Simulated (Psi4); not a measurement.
# wB97X-V/6-31G(d) (spherical functions) run of CHF3O3S (triflic acid)

What is the energy change on altering one bond length of CHF3O3S (triflic acid) at wB97X-V/6-31G* (spherical functions)? 

Program for the calculation: Psi4 1.11.

1 further run of the same task is left out (set aside as unsound or not needed). Runs told in other sessions of the task aren't counted.

## Step 1: The system as given

The species is CHF3O3S (9 atoms), meant as a singlet with charge 0. As SMILES, `O=S(=O)(O)C(F)(F)F`. The shape is that of a PBE0-D4/def2-TZVP optimisation. This is one conformer, not always the lowest.

Bond lengths: O1–S2 1.422 Å, S2–O3 1.414 Å, S2–O4 1.577 Å, S2–C5 1.848 Å, C5–F6 1.327 Å, C5–F7 1.320 Å, C5–F8 1.319 Å, O4–H9 0.968 Å. Some angles: O1–S2–O3 123.8°, O1–S2–O4 109.3°, O1–S2–C5 106.8°, O3–S2–O4 107.4°, O3–S2–C5 107.2°, O4–S2–C5 99.5°, S2–C5–F6 109.4°, S2–C5–F7 108.8°, S2–C5–F8 110.4°, F6–C5–F7 109.4°.

## Step 2: The energy at wB97X-V/6-31G(d) (spherical functions)

Contents of job.json:

```json
{
 "schema_name": "qcschema_input",
 "schema_version": 1,
 "molecule": {
  "schema_name": "qcschema_molecule",
  "schema_version": 2,
  "symbols": ["O", "S", "O", "O", "C", "F", "F", "F", "H"],
  "geometry": [2.76446145, -1.09957494, 1.86277863, 0.56408325, -1.47198327, 0.36730607, 0.27302763, -3.47265521, -1.37944338, -1.83821219, -1.47011244, 2.13183784, 0.00591484, 1.5056015, -1.37048608, -0.14467743, 3.40479515, 0.26112236, 1.91690039, 1.8975118, -2.92437008, -2.11823181, 1.36784046, -2.66884131, -1.42328503, -0.66140414, 3.72009595],
  "molecular_charge": 0,
  "molecular_multiplicity": 1,
  "fix_symmetry": "c1",
  "fix_com": true,
  "fix_orientation": true
 },
 "driver": "energy",
 "model": {
  "method": "wb97x-v",
  "basis": "6-31G*"
 },
 "keywords": {
  "puream": true,
  "e_convergence": 1e-09,
  "d_convergence": 1e-08,
  "scf_type": "pk",
  "dft_radial_points": 99,
  "dft_spherical_points": 590
 }
}
```

Run with:

```console
$ psi4 --qcschema job.json -n 1 --memory 2200MB
```

stdout:

```text
[...]
  Running in c1 symmetry.
[...]
  Nuclear repulsion =  572.265529845936271
[...]
  Multiplicity = 1
[...]
  Nalpha       = 37
  Nbeta        = 37
[...]
    Number of basis functions: 118
[...]
   @RKS iter   1:  -961.33963243632115    6.13748e-01   8.68809e-03 ADIIS/DIIS
[...]
   @RKS iter  13:  -961.74335697765071    1.13687e-13   7.65297e-09 DIIS
[...]
    Orbital Energies [Eh]
    ---------------------
    Doubly Occupied:
       1A    -89.148611     2A    -24.844579     3A    -24.842521
       4A    -24.842064     5A    -19.328326     6A    -19.268906
       7A    -19.265802     8A    -10.574356     9A     -8.291037
      10A     -6.248712    11A     -6.246056    12A     -6.245255
      13A     -1.489757    14A     -1.395192    15A     -1.394518
      16A     -1.337546    17A     -1.222120    18A     -1.193687
      19A     -0.907026    20A     -0.820504    21A     -0.769740
      22A     -0.745516    23A     -0.743391    24A     -0.672486
      25A     -0.637444    26A     -0.612751    27A     -0.609717
      28A     -0.608384    29A     -0.580615    30A     -0.577074
      31A     -0.572481    32A     -0.550326    33A     -0.519417
      34A     -0.491843    35A     -0.471894    36A     -0.450969
[...]
  @RKS Final Energy:  -961.74335697765071
   => Energetics <=
    Nuclear Repulsion Energy =            572.2655298459362712
    One-Electron Energy =               -2466.3869601695087113
    Two-Electron Energy =                 996.7668218995029292
    DFT Exchange-Correlation Energy =     -64.6861296583565348
    Empirical Dispersion Energy =           0.0000000000000000
    VV10 Nonlocal Energy =                  0.2973811047753769
    Total Energy =                       -961.7433569776507056
[...]
 Multipole Moments:
 ------------------------------------------------------------------------------------
     Multipole            Electronic (a.u.)      Nuclear  (a.u.)        Total (a.u.)
 ------------------------------------------------------------------------------------
 L = 1.  Multiply by 2.5417464519 to convert [e a0] to [Debye]
 Dipole X            :        -14.6461988           14.1176715           -0.5285274
 Dipole Y            :          4.2674090           -3.4869415            0.7804675
 Dipole Z            :         26.4005405          -25.6933400            0.7072005
 Magnitude           :                                                    1.1783901
[...]
```

The result, in JSON:

```text
{
 "driver": "energy",
 "model": {
  "method": "wb97x-v",
  "basis": "6-31G*"
 },
 "success": true,
 "return_result": -961.7433569776507,
 "properties": {
  "calcinfo_nbasis": 118,
  "calcinfo_nmo": 118,
  "calcinfo_nalpha": 37,
  "calcinfo_nbeta": 37,
  "calcinfo_natom": 9,
  "nuclear_repulsion_energy": 572.2655298459363,
  "return_energy": -961.7433569776507,
  "scf_one_electron_energy": -2466.3869601695087,
  "scf_two_electron_energy": 996.7668218995029,
  "scf_vv10_energy": 0.29738110477537694,
  "scf_xc_energy": -64.68612965835653,
  "scf_dipole_moment": [-0.5285273558322601, 0.7804674717771825, 0.7072005498978768],
  "scf_total_energy": -961.7433569776507,
  "scf_iterations": 13
 }
}
```

It took 1.7 min on 1 thread of AMD EPYC 9R45 (Zen 5), shared host; peak memory 0.91 GiB.

## Step 3: The distorted shape

Contents of input.in:

```
memory 2200 MB

molecule m {
  O      1.551503    -1.054580     1.261625
  S      0.387113    -1.251650     0.470255
  O      0.233093    -2.310360    -0.454085
  O     -0.884127    -1.250660     1.404005
  C      0.003130     0.796730    -0.725230
  F     -0.076560     1.801740     0.138180
  F      1.014380     1.004120    -1.547510
  F     -1.120920     0.723830    -1.412290
  H     -0.664557    -0.822710     2.244475
  units angstrom
  symmetry c1
}

set {
  puream true
  e_convergence 1e-09
  d_convergence 1e-08
  scf_type pk
  dft_radial_points 99
  dft_spherical_points 590
}

energy("wb97x-v/6-31G*")
print_variables()
```

Run with:

```console
$ psi4 -i input.in -o input.out -n 1
```

input.out:

```text
[...]
  Running in c1 symmetry.
[...]
  Nuclear repulsion =  532.670547746391549
[...]
  Multiplicity = 1
[...]
  Nalpha       = 37
  Nbeta        = 37
[...]
    Number of basis functions: 118
[...]
   @RKS iter   1:  -961.26718930535537    2.48265e-01   8.68856e-03 ADIIS/DIIS
[...]
   @RKS iter  14:  -961.68608088413907   -4.09273e-12   6.90206e-09 DIIS
[...]
    Orbital Energies [Eh]
    ---------------------
    Doubly Occupied:
       1A    -89.140464     2A    -24.840542     3A    -24.840440
       4A    -24.839748     5A    -19.325588     6A    -19.269562
       7A    -19.267076     8A    -10.578575     9A     -8.282683
      10A     -6.240138    11A     -6.237730    12A     -6.236814
      13A     -1.479609    14A     -1.387875    15A     -1.386809
      16A     -1.329658    17A     -1.217493    18A     -1.190068
      19A     -0.848012    20A     -0.816161    21A     -0.735306
      22A     -0.735111    23A     -0.726486    24A     -0.673294
      25A     -0.632752    26A     -0.627419    27A     -0.605219
      28A     -0.604305    29A     -0.574293    30A     -0.569228
      31A     -0.568450    32A     -0.545300    33A     -0.514280
      34A     -0.490134    35A     -0.469428    36A     -0.449555
[...]
  @RKS Final Energy:  -961.68608088413907
   => Energetics <=
    Nuclear Repulsion Energy =            532.6705477463915486
    One-Electron Energy =               -2387.7499815446822140
    Two-Electron Energy =                 957.6800596073879888
    DFT Exchange-Correlation Energy =     -64.5867685130071720
    Empirical Dispersion Energy =           0.0000000000000000
    VV10 Nonlocal Energy =                  0.3000618197708298
    Total Energy =                       -961.6860808841390735
[...]
 Multipole Moments:
 ------------------------------------------------------------------------------------
     Multipole            Electronic (a.u.)      Nuclear  (a.u.)        Total (a.u.)
 ------------------------------------------------------------------------------------
 L = 1.  Multiply by 2.5417464519 to convert [e a0] to [Debye]
 Dipole X            :         -0.3541381           -0.1558027           -0.5099408
 Dipole Y            :          5.3709723           -4.6261322            0.7448400
 Dipole Z            :         -3.9488229            4.6699284            0.7211055
 Magnitude           :                                                    1.1553439
[...]
```

Run time: 1.8 min. Hardware: 1 thread of AMD EPYC 9R45 (Zen 5), shared host; peak memory 0.91 GiB.

## Step 4: Results

Level: wB97X-V/6-31G* (spherical functions).

```
                                                         quantity          value
                                        first shape: total energy  -961.74336 Eh
                                       first shape: dipole moment         3.00 D
                                         first shape: HOMO energy      -12.11 eV
                                         first shape: LUMO energy        3.17 eV
                                       first shape: HOMO–LUMO gap       15.28 eV
                                    distorted shape: total energy  -961.68608 Eh
                                   distorted shape: dipole moment         2.94 D
                                     distorted shape: HOMO energy      -10.56 eV
                                     distorted shape: LUMO energy       -0.17 eV
                                   distorted shape: HOMO–LUMO gap       10.39 eV
energy change with the S2–C5 bond stretched from 1.848 to 2.403 Å       1.559 eV
```

With the S2–C5 bond stretched from 1.848 to 2.403 Å the energy rises by 1.56 eV (150 kJ/mol). The first shape isn't relaxed at this level, so the change isn't measured from a minimum.
